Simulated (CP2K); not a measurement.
# CH6O2Si2 (SMILES O=C([SiH3])[SiH2]O) at GFN2-xTB

What is the energy difference between two shapes of CH6O2Si2 at GFN2-xTB? Input form: an ASE script.

The calculation is run with CP2K 2026.2.

1 further run of the same task is left out (set aside as unsound or not needed).

## (1) The system as given

The species is CH6O2Si2 (11 atoms), meant as a singlet with charge 0. SMILES: `O=C([SiH3])[SiH2]O`. The shape is that of a GFN2-xTB optimisation. This is one conformer, not always the lowest.

Bond lengths: O1–C2 1.222 Å, C2–Si3 1.924 Å, C2–Si4 1.933 Å, Si4–O5 1.617 Å, Si3–H6 1.463 Å, Si3–H7 1.458 Å, Si3–H8 1.463 Å, Si4–H9 1.457 Å, Si4–H10 1.458 Å, O5–H11 0.958 Å. Some angles: O1–C2–Si3 119.6°, O1–C2–Si4 115.5°, Si3–C2–Si4 124.9°, C2–Si4–O5 105.3°, C2–Si3–H6 106.2°, C2–Si3–H7 109.1°, C2–Si3–H8 106.5°, C2–Si4–H9 109.2°, C2–Si4–H10 108.5°, O5–Si4–H9 109.6°.

## (2) Energy and forces at GFN2-xTB

The input, calc.py:

```python
import numpy as np
from ase import Atoms
from ase.calculators.cp2k import CP2K

atoms = Atoms(['O', 'C', 'Si', 'Si', 'O', 'H', 'H', 'H', 'H', 'H', 'H'],
              positions=[(0.191520, -1.509660, -0.881610),
                         (0.219350, -0.509100, -0.180040),
                         (1.607060, -0.311210, 1.137370),
                         (-1.193500, 0.771340, -0.499530),
                         (-2.128810, 0.101480, -1.636310),
                         (0.941950, -0.346020, 2.439590),
                         (2.566040, -1.399530, 0.987880),
                         (2.217520, 0.997160, 0.904100),
                         (-1.964290, 0.948690, 0.724420),
                         (-0.596320, 2.003270, -1.002080),
                         (-1.860530, -0.746430, -1.993780)])
atoms.set_cell([16.7, 15.5, 16.4])
atoms.center()
template = """
&FORCE_EVAL
  METHOD Quickstep
  &DFT
    # Quickstep
    &QS
      METHOD XTB
      EPS_DEFAULT 1.0E-10
      &XTB
        GFN_TYPE TBLITE
        &TBLITE
          METHOD GFN2
        &END TBLITE
        CHECK_ATOMIC_CHARGES F
      &END XTB
    &END QS
    # isolated system
    &POISSON
      PERIODIC NONE
      POISSON_SOLVER ANALYTIC
    &END POISSON
    &SCF
      SCF_GUESS ATOMIC
      EPS_SCF 1.0E-06
      MAX_SCF 150
      ADDED_MOS 2
      &DIAGONALIZATION
        ALGORITHM STANDARD
      &END DIAGONALIZATION
      &MIXING
        METHOD DIRECT_P_MIXING
        ALPHA 0.4
      &END MIXING
      &SMEAR ON
        METHOD FERMI_DIRAC
        ELECTRONIC_TEMPERATURE [K] 300
      &END SMEAR
    &END SCF
    &PRINT
      &MOMENTS
        PERIODIC F
        REFERENCE COM
        MAX_MOMENT 1
      &END MOMENTS
      &MO ON
        ENERGIES T
        OCCUPATION_NUMBERS T
        NDIGITS 6
        &EACH
          QS_SCF 0
        &END EACH
        ADD_LAST NUMERIC
      &END MO
      &HIRSHFELD OFF
      &END HIRSHFELD
    &END PRINT
  &END DFT
  # structure
  &SUBSYS
  &END SUBSYS
&END FORCE_EVAL
"""
cp2k = CP2K(command="cp2k.psmp -s", label="job", inp=template, basis_set=None, basis_set_file=None, potential_file=None, pseudo_potential=None, xc=None, cutoff=None, max_scf=None, charge=None, uks=False,
            force_eval_method=None, print_level="LOW", poisson_solver=None, stress_tensor=False)
atoms.calc = cp2k
print("E / eV:", round(atoms.get_potential_energy(), 6))
forces = atoms.get_forces()
print(np.array2string(forces, precision=5, suppress_small=True))
print("largest force / (eV/A): %.4f" % np.linalg.norm(forces, axis=1).max())
```

Started as:

```console
OMP_NUM_THREADS=1 python calc.py
```

The log of the run:

```text
E / eV: -457.052776
[[ 0.00251 -0.00495 -0.0013 ]
 [-0.00923  0.00556  0.00635]
 [ 0.00934  0.00078  0.00251]
 [ 0.00497  0.00446  0.00559]
 [ 0.00569 -0.00673 -0.00858]
 [ 0.00231  0.00219 -0.00566]
 [-0.00486  0.00303  0.00075]
 [-0.00119 -0.00543  0.00087]
 [ 0.00159 -0.00308 -0.0003 ]
 [-0.00436 -0.00125  0.0006 ]
 [-0.00677  0.00541 -0.00082]]
largest force / (eV/A): 0.0125
```

job.out:

```text
CP2K| version string:                                       CP2K version 2026.2
 CP2K| Input file name                                                   job.inp

[... 19 lines left out ...]
 *** WARNING in qs_kind_types.F:2330 :: Information provided in the input ***
[... 65 lines left out ...]
  Step     Update method      Time    Convergence         Total energy    Change
[... 25 lines left out ...]
  Repulsive potential energy:                                   0.13161147918164
[... 2 lines left out ...]
  Non-self consistent dispersion energy:                        0.00000828541852
[... 4 lines left out ...]
  Total energy:                                               -16.79638119865496
[... 3 lines left out ...]
 TB_DIPOLE| Ref. Point [Bohr]      15.09158084      13.92543267      14.67502888
[... 2 lines left out ...]
 TB_DIPOLE| Derivative [a.u.]       0.00000000       0.00000000       0.00000000
[... 39 lines left out ...]
 -------------------------------------------------------------------------------
```

Run time: 0.86 s. Hardware: 1 thread of Arm Neoverse V1, shared host.

## (3) The distorted shape at the same level

The input, job.py:

```python
import numpy as np
from ase import Atoms
from ase.calculators.cp2k import CP2K

atoms = Atoms(['O', 'C', 'Si', 'Si', 'O', 'H', 'H', 'H', 'H', 'H', 'H'],
              positions=[(0.251914, -1.517094, -0.861061),
                         (0.191580, -0.550317, -0.100070),
                         (1.573472, -0.320117, 1.135471),
                         (-1.275271, 0.794948, -0.459313),
                         (-2.107765, 0.116846, -1.675088),
                         (1.007617, -0.321584, 2.407816),
                         (2.547799, -1.445589, 0.998263),
                         (2.192384, 0.984163, 0.862215),
                         (-1.904686, 0.924592, 0.727732),
                         (-0.647562, 2.044781, -1.019647),
                         (-1.886280, -0.767261, -2.041578)])
atoms.set_cell([16.7, 15.6, 16.4])
atoms.center()
template = """
&FORCE_EVAL
   METHOD Quickstep
   &DFT
      &QS
         METHOD XTB
         EPS_DEFAULT 1.0E-10
         &XTB
            GFN_TYPE TBLITE
            &TBLITE
               METHOD GFN2
            &END TBLITE
            CHECK_ATOMIC_CHARGES F
         &END XTB
      &END QS
      ! isolated system
      &POISSON
         PERIODIC NONE
         POISSON_SOLVER ANALYTIC
      &END POISSON
      ! SCF settings
      &SCF
         SCF_GUESS ATOMIC
         EPS_SCF 1.0E-06
         MAX_SCF 150
         ADDED_MOS 2
         &DIAGONALIZATION
            ALGORITHM STANDARD
         &END DIAGONALIZATION
         &MIXING
            METHOD DIRECT_P_MIXING
            ALPHA 0.4
         &END MIXING
         &SMEAR ON
            METHOD FERMI_DIRAC
            ELECTRONIC_TEMPERATURE [K] 300
         &END SMEAR
      &END SCF
      ! extra output
      &PRINT
         &MOMENTS
            PERIODIC F
            REFERENCE COM
            MAX_MOMENT 1
         &END MOMENTS
         &MO ON
            ENERGIES T
            OCCUPATION_NUMBERS T
            NDIGITS 6
            &EACH
               QS_SCF 0
            &END EACH
            ADD_LAST NUMERIC
         &END MO
         &HIRSHFELD OFF
         &END HIRSHFELD
      &END PRINT
   &END DFT
   ! atoms, cell and kinds
   &SUBSYS
   &END SUBSYS
&END FORCE_EVAL
"""
calc = CP2K(command="cp2k.psmp -s", label="qs", inp=template, basis_set=None, basis_set_file=None, potential_file=None, pseudo_potential=None, xc=None, cutoff=None, max_scf=None, charge=None, uks=False,
            force_eval_method=None, print_level="LOW", poisson_solver=None, stress_tensor=False)
atoms.calc = calc
e = atoms.get_potential_energy()
f = atoms.get_forces()
print(f"energy = {e:.6f} eV")
print("forces (eV/angstrom):")
for s, v in zip(atoms.get_chemical_symbols(), f):
    print(f"{s:2s} {v[0]:10.5f} {v[1]:10.5f} {v[2]:10.5f}")
```

Started as:

```console
OMP_NUM_THREADS=1 python job.py
```

The log of the run:

```text
energy = -456.672643 eV
forces (eV/angstrom):
O    -0.35803    0.55285    0.38730
C    -0.87557    0.11558   -1.42802
Si    1.76698   -0.25762   -0.75722
Si    2.62390   -0.77138   -3.06245
O     0.02908   -0.71893   -0.20915
H    -0.70497    0.01510    1.59570
H    -0.35649    0.47067    0.01646
H    -0.04131   -0.10857   -0.03599
H    -1.67415    0.36291    2.59685
H    -0.31428   -0.61971    0.35791
H    -0.09516    0.95908    0.53860
```

qs.out:

```text
CP2K| version string:                                       CP2K version 2026.2
 CP2K| Input file name                                                    qs.inp

[... 19 lines left out ...]
 *** WARNING in qs_kind_types.F:2330 :: Information provided in the input ***
[... 65 lines left out ...]
  Step     Update method      Time    Convergence         Total energy    Change
[... 24 lines left out ...]
  Repulsive potential energy:                                   0.14040554787771
[... 2 lines left out ...]
  Non-self consistent dispersion energy:                        0.00000823631595
[... 4 lines left out ...]
  Total energy:                                               -16.78241154884763
[... 3 lines left out ...]
 TB_DIPOLE| Ref. Point [Bohr]      15.04862910      13.98783486      14.77900907
[... 2 lines left out ...]
 TB_DIPOLE| Derivative [a.u.]       0.00000000       0.00000000       0.00000000
[... 38 lines left out ...]
 -------------------------------------------------------------------------------
```

Run time: 0.84 s. Hardware: 1 thread of Arm Neoverse V1, shared host.

## (4) Outcome

At GFN2-xTB:

| quantity | value |
| --- | --- |
| first shape: total energy | -16.79638 Eh |
| first shape: dipole moment (from atomic charges alone) | 2.26 D |
| first shape: HOMO energy | -9.50 eV |
| first shape: LUMO energy | -7.62 eV |
| first shape: HOMO–LUMO gap | 1.88 eV |
| distorted shape: total energy | -16.78241 Eh |
| distorted shape: dipole moment (from atomic charges alone) | 2.45 D |
| distorted shape: HOMO energy | -9.38 eV |
| distorted shape: LUMO energy | -7.56 eV |
| distorted shape: HOMO–LUMO gap | 1.82 eV |
| energy change with the atoms displaced | 0.380 eV |

With the atoms displaced the energy rises by 0.38 eV (36.7 kJ/mol). The dipole (first shape) comes from point charges on the atoms alone, without atomic dipoles, so it is partial. The dipole (distorted shape) comes from point charges on the atoms alone, without atomic dipoles, so it is partial.
